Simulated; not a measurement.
**interstitial C in Si: molecular dynamics**

Aim: see whether the interstitial stays in its void or moves on. The start is relaxed first. Runs: 150 steps of 1.5 fs under a Langevin thermostat at 1200 K; 60 steps of 4 fs at constant energy, with velocities drawn for 1680 K. The host cell (diamond) has 16 atoms; the extra atom is the last.

All numbers below are computed with an electronic-structure code (DFT PBE+D3(BJ), plane waves, PAW, scalar-relativistic, collinear spin).

## (1) Starting point

The cell holds 17 atoms (CSi16): a = 7.679 Å, b = 7.679 Å, c = 7.679 Å, α = 60.00°, β = 60.00°, γ = 60.00°.

Its coordinates follow in the input file.

## (2) Preparing the start

input.yaml reads:

```yaml
accuracy: low
crystal:
  lattice:
    - [0.0, 5.43, 5.43]
    - [5.43, 0.0, 5.43]
    - [5.43, 5.43, 0.0]
  atoms:
    - { symbol: Si, position: [0.0, 0.0, 0.0] }
    - { symbol: Si, position: [0.125, 0.125, 0.125] }
    - { symbol: Si, position: [0.0, 0.0, 0.5] }
    - { symbol: Si, position: [0.125, 0.125, 0.625] }
    - { symbol: Si, position: [0.0, 0.5, 0.0] }
    - { symbol: Si, position: [0.125, 0.625, 0.125] }
    - { symbol: Si, position: [0.0, 0.5, 0.5] }
    - { symbol: Si, position: [0.125, 0.625, 0.625] }
    - { symbol: Si, position: [0.5, 0.0, 0.0] }
    - { symbol: Si, position: [0.625, 0.125, 0.125] }
    - { symbol: Si, position: [0.5, 0.0, 0.5] }
    - { symbol: Si, position: [0.625, 0.125, 0.625] }
    - { symbol: Si, position: [0.5, 0.5, 0.0] }
    - { symbol: Si, position: [0.625, 0.625, 0.125] }
    - { symbol: Si, position: [0.5, 0.5, 0.5] }
    - { symbol: Si, position: [0.625, 0.625, 0.625] }
    - { symbol: C, position: [0.8161531, 0.8171411, 0.5564613], spin: 1.0 }
magnetization:
  spin_polarized: true
basis:
  ecutwfc: 420.0
kpoints:
  mp_grid: { grid: [2, 2, 2] }
hamiltonian:
  xc: pbe
  dispersion: d3bj
  pseudopotentials: { kind: paw, paw: { folder: soft_1 } }
scf:
  occupations: { method: fermi_dirac, width: 0.05 }
  lower_state_search: "off"
relax:
  f_tol: 0.08
  max_steps: 25
  adjacent_minimum: "off"
```

Started as:

```
$ dft run input.yaml --threads 1 --pin off --max-ram 3072MiB --backend cpu --events-out ev --progress --plain --runs-dir out
```

The log of the run (excerpt; [...] marks lines left out):

```text
Warning: RAYON_NUM_THREADS=1 ignored (pool sized by the plan → 1); use --threads N
[...]
Pseudopotentials: kind: paw
Pseudopotential: Si, paw, valence charge 4, recommended cutoff 420 eV (normal), <dir>
Pseudopotential: C, paw, valence charge 4, recommended cutoff 420 eV (normal), <dir>
Functional definition: PBE
[...]
Crystal: 17 atoms, lattice volume = 320.206 Å³
Basis set: ecut = 420 eV, 6231 PW (Γ), exchange–correlation on 108×108×108 points (8 copies of the dense FFT grid, shifted against one another)
Bands: 52, of which v1, the nominal top of the filled ones, is band 34 counted from 1 (33 counted from 0)
Symmetry: 1 space group operations
Space group: P1 (ITA 1), of the structure as read, at distance tolerance 6.8e-5 Å
Magnetic group: BNS 1.1 (UNI 1), of the structure as read, at distance tolerance 6.8e-5 Å
k-points: 8
[...]
WARN: the starting moments were not kept: the SCF closed with an absolute magnetisation of 2.6e-3 μB, where they sum to 1 μB in size (1 site). That is at most 0.1 of that sum. Measured as dr2_m measures the in/out step, that magnetisation stands 1.5e-6 eV from none, at or under the [...]
relax step   1: F+E_penalty+E_count = -10423.20666731 eV  Δ(F+E_penalty+E_count) = +0.000e0 eV  max|allowed force component| = 4.950e-1 eV/Å  Δτ_max = 0.0000 Å  (17 SCF iters, dr2 threshold 1.00e-4 eV, accepted)
[...]
relax step   2: F+E_penalty+E_count = -10423.31419803 eV  Δ(F+E_penalty+E_count) = -1.075e-1 eV  max|allowed force component| = 2.041e-1 eV/Å  Δτ_max = 0.0403 Å  (7 SCF iters, dr2 threshold 1.53e-5 eV, accepted)
[...]
relax step   3: F+E_penalty+E_count = -10423.33411737 eV  Δ(F+E_penalty+E_count) = -1.992e-2 eV  max|allowed force component| = 1.746e-1 eV/Å  Δτ_max = 0.0284 Å  (8 SCF iters, accepted)
```

## (3) The log goes on: start relaxed

Output, continued:

```text
preconditioner: auto → Resta (q_TF=auto, 2.107 Å⁻¹)  ε∞=5.4  [insulator: Δε(μ)=0.212 eV  Ē_g=8.129 eV  σ=0.050 eV  W_gap=0.78  n_scr=58 (ndim 8)  ℏωp=17.1 eV  f_vac=0.000  D(μ)=3.12/eV (n_scr^D=14)  ε∞_Penn≈5.4]
spin=Collinear: Resta preconditioning applied to the charge; magnetization (m = ρ↑ − ρ↓) channel mixes plain (no charge-response kernel on spin).
the starting moments were not kept: the SCF closed with an absolute magnetisation of 8.1e-6 μB, where they sum to 1 μB in size (1 site). That is at most 0.1 of that sum. Measured as dr2_m measures the in/out step, that magnetisation stands 2.5e-12 eV from none, at or under the dr2_threshold of 1.0e-7 eV: it is no larger than a step whose dr2_m would equal this threshold.
relax step   4: F+E_penalty+E_count = -10423.34522190 eV  Δ(F+E_penalty+E_count) = -1.110e-2 eV  max|allowed force component| = 3.005e-1 eV/Å  Δτ_max = 0.0293 Å  (9 SCF iters, accepted)
preconditioner: auto → Resta (q_TF=auto, 2.107 Å⁻¹)  ε∞=5.4  [insulator: Δε(μ)=0.264 eV  Ē_g=8.138 eV  σ=0.050 eV  W_gap=0.86  n_scr=58 (ndim 8)  ℏωp=17.1 eV  f_vac=0.000  D(μ)=1.81/eV (n_scr^D=8)  ε∞_Penn≈5.4]
spin=Collinear: Resta preconditioning applied to the charge; magnetization (m = ρ↑ − ρ↓) channel mixes plain (no charge-response kernel on spin).
the starting moments were not kept: the SCF closed with an absolute magnetisation of 4.6e-4 μB, where they sum to 1 μB in size (1 site). That is at most 0.1 of that sum. Measured as dr2_m measures the in/out step, that magnetisation stands 1.1e-8 eV from none, at or under the dr2_threshold of 6.6e-5 eV: it is no larger than a step whose dr2_m would equal this threshold.
relax step   5: F+E_penalty+E_count = -10423.43238613 eV  Δ(F+E_penalty+E_count) = -8.716e-2 eV  max|allowed force component| = 7.396e-1 eV/Å  Δτ_max = 0.1071 Å  (7 SCF iters, dr2 threshold 6.60e-5 eV, accepted)
preconditioner: auto → Resta (q_TF=auto, 2.107 Å⁻¹)  ε∞=5.4  [insulator: Δε(μ)=0.352 eV  Ē_g=8.165 eV  σ=0.050 eV  W_gap=0.94  n_scr=58 (ndim 8)  ℏωp=17.1 eV  f_vac=0.000  D(μ)=0.42/eV (n_scr^D=0)  ε∞_Penn≈5.4]
spin=Collinear: Resta preconditioning applied to the charge; magnetization (m = ρ↑ − ρ↓) channel mixes plain (no charge-response kernel on spin).
the starting moments were not kept: the SCF closed with an absolute magnetisation of 2.6e-4 μB, where they sum to 1 μB in size (1 site). That is at most 0.1 of that sum. Measured as dr2_m measures the in/out step, that magnetisation stands 4.0e-9 eV from none, at or under the dr2_threshold of 1.0e-4 eV: it is no larger than a step whose dr2_m would equal this threshold.
relax step   6: F+E_penalty+E_count = -10423.71732115 eV  Δ(F+E_penalty+E_count) = -2.849e-1 eV  max|allowed force component| = 8.291e-1 eV/Å  Δτ_max = 0.2000 Å  (8 SCF iters, dr2 threshold 1.00e-4 eV, accepted)
preconditioner: auto → Resta (q_TF=auto, 2.107 Å⁻¹)  ε∞=5.4  [insulator: Δε(μ)=0.480 eV  Ē_g=8.158 eV  σ=0.050 eV  W_gap=0.98  n_scr=58 (ndim 8)  ℏωp=17.1 eV  f_vac=0.000  D(μ)=0.17/eV (n_scr^D=0)  ε∞_Penn≈5.4]
spin=Collinear: Resta preconditioning applied to the charge; magnetization (m = ρ↑ − ρ↓) channel mixes plain (no charge-response kernel on spin).
the starting moments were not kept: the SCF closed with an absolute magnetisation of 3.4e-4 μB, where they sum to 1 μB in size (1 site). That is at most 0.1 of that sum. Measured as dr2_m measures the in/out step, that magnetisation stands 7.6e-9 eV from none, at or under the dr2_threshold of 1.0e-4 eV: it is no larger than a step whose dr2_m would equal this threshold.
relax step   7: F+E_penalty+E_count = -10423.86956584 eV  Δ(F+E_penalty+E_count) = -1.522e-1 eV  max|allowed force component| = 7.376e-1 eV/Å  Δτ_max = 0.0966 Å  (7 SCF iters, dr2 threshold 1.00e-4 eV, accepted)
preconditioner: auto → Resta (q_TF=auto, 2.107 Å⁻¹)  ε∞=5.4  [insulator: Δε(μ)=0.241 eV  Ē_g=8.191 eV  σ=0.050 eV  W_gap=0.83  n_scr=58 (ndim 8)  ℏωp=17.1 eV  f_vac=0.000  D(μ)=0.65/eV (n_scr^D=0)  ε∞_Penn≈5.4]
spin=Collinear: Resta preconditioning applied to the charge; magnetization (m = ρ↑ − ρ↓) channel mixes plain (no charge-response kernel on spin).
the starting moments were not kept: the SCF closed with an absolute magnetisation of 5.6e-4 μB, where they sum to 1 μB in size (1 site). That is at most 0.1 of that sum. Measured as dr2_m measures the in/out step, that magnetisation stands 2.4e-8 eV from none, at or under the dr2_threshold of 1.0e-4 eV: it is no larger than a step whose dr2_m would equal this threshold.
relax step   8: F+E_penalty+E_count = -10424.10519987 eV  Δ(F+E_penalty+E_count) = -2.356e-1 eV  max|allowed force component| = 9.457e-1 eV/Å  Δτ_max = 0.1947 Å  (8 SCF iters, dr2 threshold 1.00e-4 eV, accepted)
preconditioner: auto → Resta (q_TF=auto, 2.107 Å⁻¹)  ε∞=5.4  [insulator: Δε(μ)=0.197 eV  Ē_g=8.184 eV  σ=0.050 eV  W_gap=0.75  n_scr=58 (ndim 8)  ℏωp=17.1 eV  f_vac=0.000  D(μ)=1.12/eV (n_scr^D=0)  ε∞_Penn≈5.4]
spin=Collinear: Resta preconditioning applied to the charge; magnetization (m = ρ↑ − ρ↓) channel mixes plain (no charge-response kernel on spin).
the starting moments were not kept: the SCF closed with an absolute magnetisation of 4.0e-4 μB, where they sum to 1 μB in size (1 site). That is at most 0.1 of that sum. Measured as dr2_m measures the in/out step, that magnetisation stands 1.2e-8 eV from none, at or under the dr2_threshold of 1.0e-4 eV: it is no larger than a step whose dr2_m would equal this threshold.
relax step   9: F+E_penalty+E_count = -10424.27394131 eV  Δ(F+E_penalty+E_count) = -1.687e-1 eV  max|allowed force component| = 3.959e-1 eV/Å  Δτ_max = 0.2000 Å  (7 SCF iters, dr2 threshold 1.00e-4 eV, accepted)
preconditioner: auto → Resta (q_TF=auto, 2.107 Å⁻¹)  ε∞=5.4  [insulator: Δε(μ)=0.141 eV  Ē_g=8.172 eV  σ=0.050 eV  W_gap=0.60  n_scr=58 (ndim 8)  ℏωp=17.1 eV  f_vac=0.000  D(μ)=1.98/eV (n_scr^D=8)  ε∞_Penn≈5.4]
spin=Collinear: Resta preconditioning applied to the charge; magnetization (m = ρ↑ − ρ↓) channel mixes plain (no charge-response kernel on spin).
the starting moments were not kept: the SCF closed with an absolute magnetisation of 3.0e-4 μB, where they sum to 1 μB in size (1 site). That is at most 0.1 of that sum. Measured as dr2_m measures the in/out step, that magnetisation stands 1.2e-8 eV from none, at or under the dr2_threshold of 2.7e-5 eV: it is no larger than a step whose dr2_m would equal this threshold.
relax step  10: F+E_penalty+E_count = -10424.34050656 eV  Δ(F+E_penalty+E_count) = -6.657e-2 eV  max|allowed force component| = 1.032e-1 eV/Å  Δτ_max = 0.2000 Å  (8 SCF iters, dr2 threshold 2.75e-5 eV, accepted)
preconditioner: auto → Kerker (q_TF=auto, 2.107 Å⁻¹)  [metal: Δε(μ)=0.087 eV  Ē_g=8.165 eV  σ=0.050 eV  W_gap=0.40  n_scr=58 (ndim 8)  ℏωp=17.1 eV  f_vac=0.000  D(μ)=2.54/eV (n_scr^D=14)]
spin=Collinear: Kerker preconditioning applied to the charge; magnetization (m = ρ↑ − ρ↓) channel mixes plain (no charge-response kernel on spin).
the starting moments were not kept: the SCF closed with an absolute magnetisation of 8.7e-6 μB, where they sum to 1 μB in size (1 site). That is at most 0.1 of that sum. Measured as dr2_m measures the in/out step, that magnetisation stands 1.1e-11 eV from none, at or under the dr2_threshold of 1.0e-7 eV: it is no larger than a step whose dr2_m would equal this threshold.
relax step  11: F+E_penalty+E_count = -10424.34678734 eV  Δ(F+E_penalty+E_count) = -6.281e-3 eV  max|allowed force component| = 7.705e-2 eV/Å  Δτ_max = 0.0417 Å  (9 SCF iters, accepted)
Magnetization: -0.0000 μB (34.0000 up, 34.0000 down)
Absolute magnetization: 0.0000 μB (∫|ρ↑−ρ↓|, with the PAW one-centre terms)
Spin contamination: 0.0000 ħ² per cell (⟨S²⟩ above its minimum at these occupations)
Per-site moments (μB) at R_I (Å): [(-2.3546537987824157e-8, 0.9648760663569022), (-4.6234258503477314e-7, 0.9386735737051659), (4.451786396712829e-8, 0.7293319787823573), (-2.205168055090356e-8, 0.9408556972901552), (-6.418416243730461e-8, 0.9527263506904393), (-4.89022032520375e-10, 0.9648760663569022), (-5.061394532228961e-8, 0.9525883059824333), (-1.2631272590775372e-9, 0.7565255772821967), (-6.58270391666306e-8, 0.9526811337777527), (-5.690030429781278e-10, 0.9651481386402058), (-4.8755947243977514e-8, 0.9523576992664701), (-1.9611116630799975e-9, 0.7565639988378611), (-7.898628382152489e-9, 0.9661528655286815), (-2.4835545221805393e-8, 0.968208585086085), (-5.659006854891504e-9, 0.9687294826607111), (7.406776184024159e-9, 0.9662009122159093), (-2.240196413695113e-6, 0.7293319787823573)]
Free energy (F): -10424.346787 eV
Harris-Foulkes:  -10424.346787 eV  (|F-HF|=1.46e-11)
[...]
Internal energy: -10424.327056 eV  (E = F + TS)
E sigma→0 (E₀):  -10424.336922 eV
Entropy (-TS):   -0.019731 eV (-1.161 meV/atom)
Fermi energy:    6.788874 eV
--- Per-component energies (eV) ---
  E_band       = 87.898809
  E_kinetic    = 745.912403
  E_local      = -559.605364  (includes V_loc(G=0)·N_el)
  E_nonlocal   = 389.513849
  E_hartree    = 184.914447
  E_xc         = -952.070197
  E_vxc        = -824.232766  (∫ρ·V_xc dr)
  E_paw        = -8285.570235  (= ΣΔE_a)
  E_vpaw       = -33.518798  (= ΣTr[D̂ρ^β])
  E_aug_tail   = 0.000616  (compensation charges beyond the density's cutoff)
  E_ewald      = -1942.092289
  E_disp       = -5.330288  (pairwise vdW)
  E_smearing   = -0.019731  (= −TS)
  E_closure    = 0.000000  (closes the sum)
  Σ components = -10424.346787   (vs F -10424.346787, Δ=0.00e0)
--- Forces (eV/Å), atoms counted from 1 ---
  atom   1  Si     0.00122522    -0.00440917     0.01315691
  atom   2  Si     0.00758837    -0.00435138    -0.01151081
  atom   3  Si     0.01246584    -0.00070647     0.07704948
  atom   4  Si     0.00810892    -0.00602224    -0.02367089
  atom   5  Si     0.00519978     0.03813732    -0.02004809
  atom   6  Si    -0.00158495    -0.02418065    -0.00796160
  atom   7  Si    -0.03794801    -0.03116831    -0.02824343
  atom   8  Si    -0.02042014     0.06266432     0.02902937
  atom   9  Si     0.03078752     0.00426478    -0.01892615
  atom  10  Si    -0.02206819    -0.00014896     0.00506587
  atom  11  Si    -0.01541503    -0.01798278    -0.01156501
  atom  12  Si    -0.00665528     0.00776468    -0.01570489
  atom  13  Si     0.00454509     0.00935226    -0.00956928
  atom  14  Si    -0.00390655     0.00126018     0.00560104
  atom  15  Si     0.03627300    -0.07000253    -0.00424813
  atom  16  Si     0.01002111     0.02458057     0.01098250
  atom  17  C     -0.00821439     0.01094927     0.01056778
  max |Σ_I F_I| component: 4.65e-6 eV/Å
--- Relaxed structure (11 steps of the walk, 11 accepted, 0 SCFs on fresh bases) ---
  F+E_penalty+E_count = -10424.34678734 eV   max|allowed force component| = 7.705e-2 eV/Å
  atoms:
    - { symbol: Si, position: [-0.010301094051725131, -0.010432710807875088, 0.00426288238124695] }
    - { symbol: Si, position: [0.14762080055907045, 0.14758008168958175, 0.05502087595641017] }
    - { symbol: Si, position: [0.0601836045175633, 0.05973596036050824, 0.41182641769333583] }
    - { symbol: Si, position: [0.12461416372594356, 0.12446816889217002, 0.629873334348104] }
    - { symbol: Si, position: [-0.016530756806252017, 0.5075399029077425, 0.009167654734041436] }
    - { symbol: Si, position: [0.11964877612801086, 0.6168311349130278, 0.13733849133308823] }
    - { symbol: Si, position: [-0.01842486283714828, 0.4920445378277438, 0.5105069539665321] }
    - { symbol: Si, position: [0.07968159857565554, 0.6296204707366331, 0.642208724204993] }
    - { symbol: Si, position: [0.5072712171667106, -0.016999553625381997, 0.010326375729894283] }
    - { symbol: Si, position: [0.6168722177089329, 0.11947058534881724, 0.13774395654314742] }
    - { symbol: Si, position: [0.4920977492671327, -0.018504070005730816, 0.5107979706412829] }
    - { symbol: Si, position: [0.6281031166798992, 0.08105023876171918, 0.6432665856577733] }
    - { symbol: Si, position: [0.493086159962928, 0.4929586761080565, 0.004973145718191241] }
    - { symbol: Si, position: [0.6098994818812589, 0.6093458232394722, 0.14609527291017432] }
    - { symbol: Si, position: [0.47703193184758336, 0.47548708619709795, 0.5207178243959332] }
    - { symbol: Si, position: [0.6081901356904347, 0.6081672466276484, 0.6311187351616533] }
    - { symbol: C, position: [0.8971088599840019, 0.8987775208287702, 0.5512160986241993] }
```

Wall time 2.6 min (1 thread of Arm Neoverse V2, shared host); peak memory 0.66 GiB.

Relaxation path:

| step | energy from step 1 (eV/cell) | largest force component (eV/Å) |
| --- | --- | --- |
| 1 | 0.0000 | 0.4950 |
| 2 | -0.1075 | 0.2041 |
| 3 | -0.1274 | 0.1746 |
| 4 | -0.1386 | 0.3005 |
| 5 | -0.2257 | 0.7396 |
| 6 | -0.5107 | 0.8291 |
| 7 | -0.6629 | 0.7376 |
| 8 | -0.8985 | 0.9457 |
| 9 | -1.0673 | 0.3959 |
| 10 | -1.1338 | 0.1032 |
| 11 | -1.1401 | 0.0770 |

Step 1 is the start.

Largest move: C17, 1.06 Å.

## (4) Run 1

150 steps of 1.5 fs under a Langevin thermostat at 1200 K, from the relaxed start.

input.yaml reads:

```yaml
accuracy: low
crystal:
  lattice:
    - [0.0, 5.43, 5.43]
    - [5.43, 0.0, 5.43]
    - [5.43, 5.43, 0.0]
  atoms:
    - { symbol: Si, position: [-0.01030109, -0.01043271, 0.00426288] }
    - { symbol: Si, position: [0.1476208, 0.14758008, 0.05502088] }
    - { symbol: Si, position: [0.0601836, 0.05973596, 0.41182642] }
    - { symbol: Si, position: [0.12461416, 0.12446817, 0.62987333] }
    - { symbol: Si, position: [-0.01653076, 0.5075399, 0.00916765] }
    - { symbol: Si, position: [0.11964878, 0.61683113, 0.13733849] }
    - { symbol: Si, position: [-0.01842486, 0.49204454, 0.51050695] }
    - { symbol: Si, position: [0.0796816, 0.62962047, 0.64220872] }
    - { symbol: Si, position: [0.50727122, -0.01699955, 0.01032638] }
    - { symbol: Si, position: [0.61687222, 0.11947059, 0.13774396] }
    - { symbol: Si, position: [0.49209775, -0.01850407, 0.51079797] }
    - { symbol: Si, position: [0.62810312, 0.08105024, 0.64326659] }
    - { symbol: Si, position: [0.49308616, 0.49295868, 0.00497315] }
    - { symbol: Si, position: [0.60989948, 0.60934582, 0.14609527] }
    - { symbol: Si, position: [0.47703193, 0.47548709, 0.52071782] }
    - { symbol: Si, position: [0.60819014, 0.60816725, 0.63111874] }
    - { symbol: C, position: [0.89710886, 0.89877752, 0.5512161] }
magnetization:
  spin_polarized: true
basis:
  ecutwfc: 420.0
kpoints:
  mp_grid: { grid: [2, 2, 2] }
hamiltonian:
  xc: pbe
  dispersion: d3bj
  pseudopotentials: { kind: paw, paw: { folder: soft_1 } }
scf:
  occupations: { method: fermi_dirac, width: 0.05 }
  lower_state_search: "off"
md:
  timestep: 1.5
  n_steps: 150
  ensemble: nvt_langevin
  temperature: 1200.0
  initial_velocities: maxwell_boltzmann
  seed: 961905
  friction: 0.02
```

Started as:

```
$ dft run input.yaml --threads 1 --pin off --max-ram 3072MiB --backend cpu --events-out ev --progress --plain --runs-dir out
```

The log of the run (excerpt; [...] marks lines left out):

```text
Warning: md: disabling space-group detection — thermal motion breaks the input geometry's symmetry, so no spatial operation reduces the k-mesh or symmetrises the density; time reversal is kept, so that k and −k are solved as one point where they differ and the mesh holds both, and exact [...]
Warning: RAYON_NUM_THREADS=1 ignored (pool sized by the plan → 1); use --threads N
[...]
[... 4 set-up lines as earlier in the session ...]
[...]
spin=Collinear: Resta preconditioning applied to the charge; magnetization (m = ρ↑ − ρ↓) channel mixes plain (no charge-response kernel on spin).
[...]
md step     0: t =     0.00 fs  T =  1129.4 K  F+E_penalty+E_count = -10424.34678734 eV  E_kin = 2.481792 eV  (14 SCF iters)
[...]
spin=Collinear: Resta preconditioning applied to the charge; magnetization (m = ρ↑ − ρ↓) channel mixes plain (no charge-response kernel on spin).
SCF iter   2: F=—  HF=-10424.317674 eV  |F-HF|=—  |Δ(HF+E_count)|=   2.30e-3  Δρ=6.48e-4 (↑6.48e-4 ↓6.48e-4)  dr2=5.68e-3  dr2_m=0.00e0  M=0.000 μB ∫|m|=0.000 μB  β_m=0.57  ethr=1.56e-5  ⟨swp⟩=1.0  Hψ=408  notcnv=0
```

## (5) More of the same log: dynamics from the start

The log, continued (excerpt; [...] marks lines left out):

```text
SCF iter   3: F=—  HF=-10424.316236 eV  |F-HF|=—  |Δ(HF+E_count)|=   1.44e-3  Δρ=1.65e-4 (↑1.65e-4 ↓1.65e-4)  dr2=4.56e-4  dr2_m=0.00e0  M=0.000 μB ∫|m|=0.000 μB  β_m=0.54  ethr=8.35e-6  ⟨swp⟩=2.1  Hψ=670  notcnv=0
[...]
md step     1: t =     1.50 fs  T =  1097.7 K  F+E_penalty+E_count = -10424.31613640 eV  E_kin = 2.412019 eV  (7 SCF iters, 3 dispersion substeps)
[...]
WARN: dispersion: an atom stands within reach 
[...]
  atom   2  Si    -0.30855014    -2.02361243     0.76325929
  atom   3  Si     0.38268241     1.20092133     1.57983083
  atom   4  Si    -0.51542529     1.44019080     0.02615277
  atom   5  Si     0.35456711     1.47972374    -0.39764272
  atom   6  Si    -1.64984694    -0.40525145    -0.95685214
  atom   7  Si     1.17906918     1.31902539     0.76600180
  atom   8  Si    -1.13062295    -1.48605056    -0.72141855
[...]
--- MD trajectory: 150 steps, t = 0.0 → 225.0 fs ---
  final state: T = 1217.5 K   F+E_penalty+E_count = -10422.04487579 eV   E_kin = 2.675360 eV
```

Wall time 14 min (1 thread of Arm Neoverse V2, shared host); peak memory 0.65 GiB.

[end of part 1 of 3]
